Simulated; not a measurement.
Run this with the DFT code, driven from Python and show what comes out.

`ch5b2no.py`
```python
"""One geometry of CH5B2NO, method by method."""

from pathlib import Path

import dft
import numpy as np

GEOMETRY = """
B    -0.21190   -0.66040    1.72690
C     0.97120   -0.25320    0.79950
N     0.88170    0.10010   -0.45720
B    -0.25800    0.24590   -1.30320
O    -0.20260    0.63600   -2.71300
H    -1.37200   -0.57940    1.32000
H    -0.04510   -0.91770    2.84460
H     1.98950   -0.28370    1.26370
H    -1.40390    0.02860   -0.82800
H    -0.26580    1.63270   -2.65030
"""


def main() -> None:
    geometry = dft.Crystal.molecule()
    for line in GEOMETRY.strip().splitlines():
        symbol, *xyz = line.split()
        geometry = geometry.atom(symbol, [float(v) for v in xyz])

    calculation = geometry.calculation().basis(gaussian="cc-pVDZ")

    print("functional    E (Ha)        dipole (D)   HOMO (eV)  LUMO (eV)")
    for name in ["lc_wpbe", "r2scan0", "b3lyp", "blyp", "r2scan", "lda"]:
        r = calculation.functional(name).forces().orbitals().run(threads=1, runs_dir="runs").report
        lines = Path(r["orbitals_path"]).read_text().splitlines()
        field_of = lambda key: [line.split("=")[1].strip() for line in lines if line.startswith(key)]
        orbitals = [(27.211386 * float(e), s, float(n)) for e, s, n in zip(field_of("Ene="), field_of("Spin="), field_of("Occup="))]
        homo = max(e for e, _, n in orbitals if n > 0.5)
        lumo = min(e for e, _, n in orbitals if n < 0.5)
        dipole = 4.803205 * np.linalg.norm(r["charge_distribution"]["dipole_moment_e_ang"])
        print(f"{name:10s} {r['free_energy_ev'] / 27.211386246:14.6f} {dipole:9.3f} {homo:11.3f} {lumo:10.3f}")


if __name__ == "__main__":
    main()
```

Running `python ch5b2no.py` prints:
```text
functional    E (Ha)        dipole (D)   HOMO (eV)  LUMO (eV)
lc_wpbe       -220.598486     2.337      -9.303     -1.280
r2scan0       -220.604208     2.298      -6.790     -3.556
b3lyp         -220.770940     2.138      -6.364     -3.817
blyp          -220.680871     1.898      -5.033     -4.423
r2scan        -220.628394     2.085      -5.429     -4.463
lda           -218.802929     1.951      -5.241     -4.903
```

Caveats:
- The settings weren't tested for convergence.
- The geometry is a force-field or estimated start, not a minimum of this method, and the basis set is short of its limit. A lower total doesn't mark the better method: functionals have no common bound, and MP2 and coupled cluster aren't variational.
- b3lyp holds the VWN-RPA fit, as in Gaussian; the form of ORCA and Turbomole is b3lyp5.
- Levels such as HOMO and LUMO are orbital energies: with these approximate functionals they aren't the ionisation energy and electron affinity, and their gap isn't the fundamental gap.
- Timing: 24 s on 1 thread of Intel(R) Xeon(R) Platinum 8375C CPU @ 2.90GHz (Ice Lake), on a shared host, peak memory 0.26 GiB.

(Lines on the test bed's own set-up are left out of the output.)
